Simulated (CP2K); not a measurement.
**AM1 run of CH4ClGe (SMILES [CH3][GeH][Cl])**

What is the energy change on altering one bond length of CH4ClGe at AM1? 

Program for the calculation: CP2K 2026.2.

1 further run of the same task is left out (set aside as unsound or not needed). Runs told in other sessions of the task aren't counted.

### 1 The system as given

CH4ClGe has 7 atoms, charge 0, and is taken as a doublet. SMILES: `[CH3][GeH][Cl]`. The coordinates come from a PBE0-D4/def2-TZVP relaxation.

Bond lengths: C1–Ge2 1.957 Å, Ge2–Cl3 2.169 Å, C1–H4 1.092 Å, C1–H5 1.089 Å, C1–H6 1.091 Å, Ge2–H7 1.553 Å. Angles: C1–Ge2–Cl3 107.0°, C1–Ge2–H7 112.6°, Cl3–Ge2–H7 105.6°, Ge2–C1–H4 108.6°, Ge2–C1–H5 110.0°, Ge2–C1–H6 109.8°, H4–C1–H5 109.4°, H4–C1–H6 109.5°, H5–C1–H6 109.6°.

### 2 The energy at AM1

gas.inp reads:

```
&GLOBAL
 PROJECT_NAME gas
 RUN_TYPE ENERGY
 PRINT_LEVEL MEDIUM
&END

&FORCE_EVAL
 METHOD QUICKSTEP
 &DFT
  MULTIPLICITY 2
  UNRESTRICTED_KOHN_SHAM T
  &QS
   METHOD AM1
   EPS_DEFAULT 1.0E-10
   &SE
    &COULOMB
     CUTOFF [angstrom] 50
     RC_RANGE [angstrom] 0
    &END
    &EXCHANGE
     CUTOFF [angstrom] 50
     RC_RANGE [angstrom] 0
    &END
   &END
  &END
  &POISSON
   PERIODIC NONE
   POISSON_SOLVER ANALYTIC
  &END
  &SCF
   SCF_GUESS ATOMIC
   EPS_SCF 1.0E-07
   MAX_SCF 100
   ADDED_MOS 4
   &DIAGONALIZATION
    ALGORITHM STANDARD
   &END
   &MIXING
    METHOD DIRECT_P_MIXING
    ALPHA 0.4
   &END
  &END
  &PRINT
   &MOMENTS
    PERIODIC F
    REFERENCE COM
    MAX_MOMENT 1
   &END
   &MO ON
    ENERGIES T
    OCCUPATION_NUMBERS T
    NDIGITS 6
    &EACH
     QS_SCF 0
    &END
    ADD_LAST NUMERIC
   &END
   &HIRSHFELD OFF
   &END
  &END
 &END
 &SUBSYS
  ! vacuum box
  &CELL
   ABC 15.7 14.7 15.2
   PERIODIC NONE
  &END
  &COORD
   C      6.909300     7.812000     7.032450
   Ge     8.347800     6.488100     7.111250
   Cl     8.659400     6.011900     9.203850
   H      7.209000     8.688100     7.611650
   H      5.996200     7.395000     7.455150
   H      6.732500     8.103000     5.996150
   H      9.703800     7.049100     6.604250
  &END
 &END
&END
```

The run is started by

```bash
$ OMP_NUM_THREADS=1 cp2k.psmp -i gas.inp > gas.out 2>&1
```

The program printed:

```text
CP2K| version string:                                       CP2K version 2026.2
[...]
 GLOBAL| Method name                                                        CP2K
[...]
 GLOBAL| Run type                                                         ENERGY
[...]
                             - Atoms:                                          7
[...]
                             - Spherical basis functions:                     16
[...]
 Number of electrons:                                                         10
[...]
     1 P_Mix/Diag. 0.40E+00    0.0     0.40570256       -20.1260165285 -2.01E+01
[...]
    27 DIIS/Diag.  0.70E-07    0.0     0.00000006       -23.5134362080 -2.24E-13
  *** SCF run converged in    27 steps ***
  Core-core repulsion energy [eV]:                            755.93793490261362
  Core Hamiltonian energy [eV]:                             -1020.00365670721533
  Two-electron integral energy [eV]:                         -751.53483327539095
  Electronic energy [eV]:                                   -1395.77107334491097
  Total energy [eV]:                                         -639.83313844229713
  Atomic reference energy [eV]:                               638.89454301085436
  Heat of formation [kcal/mol]:                               -21.64452655647868
[...]
 SE_DIPOLE| Moment [Debye]          0.52721289      -0.63905086       2.38406703
 SE_DIPOLE| Derivative [a.u.]       0.00000000       0.00000000       0.00000000
 ENERGY| Total FORCE_EVAL ( QS ) energy [hartree]            -23.513436207991166
[...]
```

Run time: 1.1 s. Hardware: 1 thread of AMD EPYC 7B13 (Zen 3), shared host; peak memory 0.18 GiB.

### 3 The distorted shape at the same level

qs.inp reads:

```
&GLOBAL
 PROJECT qs
 RUN_TYPE ENERGY
 PRINT_LEVEL MEDIUM
&END GLOBAL

&FORCE_EVAL
 METHOD QS
 &DFT
  MULTIPLICITY 2
  UNRESTRICTED_KOHN_SHAM T
  ! Quickstep
  &QS
   METHOD AM1
   EPS_DEFAULT 1.0E-10
   &SE
    &COULOMB
     CUTOFF [angstrom] 50
     RC_RANGE [angstrom] 0
    &END COULOMB
    &EXCHANGE
     CUTOFF [angstrom] 50
     RC_RANGE [angstrom] 0
    &END EXCHANGE
   &END SE
  &END QS
  ! no periodic images
  &POISSON
   PERIODIC NONE
   POISSON_SOLVER ANALYTIC
  &END POISSON
  ! SCF settings
  &SCF
   SCF_GUESS ATOMIC
   EPS_SCF 1.0E-07
   MAX_SCF 100
   ADDED_MOS 4
   &DIAGONALIZATION
    ALGORITHM STANDARD
   &END DIAGONALIZATION
   &MIXING
    METHOD DIRECT_P_MIXING
    ALPHA 0.4
   &END MIXING
  &END SCF
  &PRINT
   &MOMENTS
    PERIODIC F
    REFERENCE COM
    MAX_MOMENT 1
   &END MOMENTS
   &MO ON
    ENERGIES T
    OCCUPATION_NUMBERS T
    NDIGITS 6
    &EACH
     QS_SCF 0
    &END EACH
    ADD_LAST NUMERIC
   &END MO
   &HIRSHFELD OFF
   &END HIRSHFELD
  &END PRINT
 &END DFT
 &SUBSYS
  &CELL
   ABC 15.8 14.7 15.2
   PERIODIC NONE
  &END CELL
  &COORD
   C      7.027800     7.812000     7.032450
   Ge     8.466300     6.488100     7.111250
   Cl     8.777900     6.011900     9.203850
   H      7.327500     8.688100     7.611650
   H      5.977700     7.332434     7.518571
   H      6.851000     8.103000     5.996150
   H      9.822300     7.049100     6.604250
  &END COORD
 &END SUBSYS
&END FORCE_EVAL
```

The run is started by

```bash
$ OMP_NUM_THREADS=1 cp2k.psmp -i qs.inp > qs.out 2>&1
```

The program printed:

```text
CP2K| version string:                                       CP2K version 2026.2
[...]
 GLOBAL| Method name                                                        CP2K
[...]
 GLOBAL| Run type                                                         ENERGY
[...]
                             - Atoms:                                          7
[...]
                             - Spherical basis functions:                     16
[...]
 Number of electrons:                                                         10
[...]
     1 P_Mix/Diag. 0.40E+00    0.0     0.40245966       -20.1847196482 -2.02E+01
[...]
    27 DIIS/Diag.  0.76E-07    0.0     0.00000006       -23.5032965626 -2.84E-13
  *** SCF run converged in    27 steps ***
  Core-core repulsion energy [eV]:                            749.92141527229694
  Core Hamiltonian energy [eV]:                             -1018.77020076184965
  Two-electron integral energy [eV]:                         -741.41687833895423
  Electronic energy [eV]:                                   -1389.47863993132682
  Total energy [eV]:                                         -639.55722465902988
  Atomic reference energy [eV]:                               638.89454301085436
  Heat of formation [kcal/mol]:                               -15.28180305584647
[...]
 SE_DIPOLE| Moment [Debye]          0.58137908      -0.63117390       2.37298021
 SE_DIPOLE| Derivative [a.u.]       0.00000000       0.00000000       0.00000000
 ENERGY| Total FORCE_EVAL ( QS ) energy [hartree]            -23.503296562586812
[...]
```

Run time: 1.1 s. Hardware: 1 thread of AMD EPYC 7B13 (Zen 3), shared host; peak memory 0.19 GiB.

### 4 What came out

Level: AM1.

```
                                                         quantity           value
                                        first shape: total energy    -23.51344 Eh
                                       first shape: dipole moment          2.52 D
                  first shape: HOMO energy (highest over α and β)        -9.42 eV
                   first shape: LUMO energy (lowest over α and β)        -1.93 eV
                                   first shape: heat of formation  -21.6 kcal/mol
                                    distorted shape: total energy    -23.50330 Eh
                                   distorted shape: dipole moment          2.52 D
              distorted shape: HOMO energy (highest over α and β)        -9.40 eV
               distorted shape: LUMO energy (lowest over α and β)        -1.92 eV
                               distorted shape: heat of formation  -15.3 kcal/mol
energy change with the C1–H5 bond stretched from 1.089 to 1.253 Å        0.276 eV
```

What this shows: With the C1–H5 bond stretched from 1.089 to 1.253 Å the energy rises by 0.28 eV (26.6 kJ/mol). The first shape isn't relaxed at this level, so the change isn't measured from a minimum.
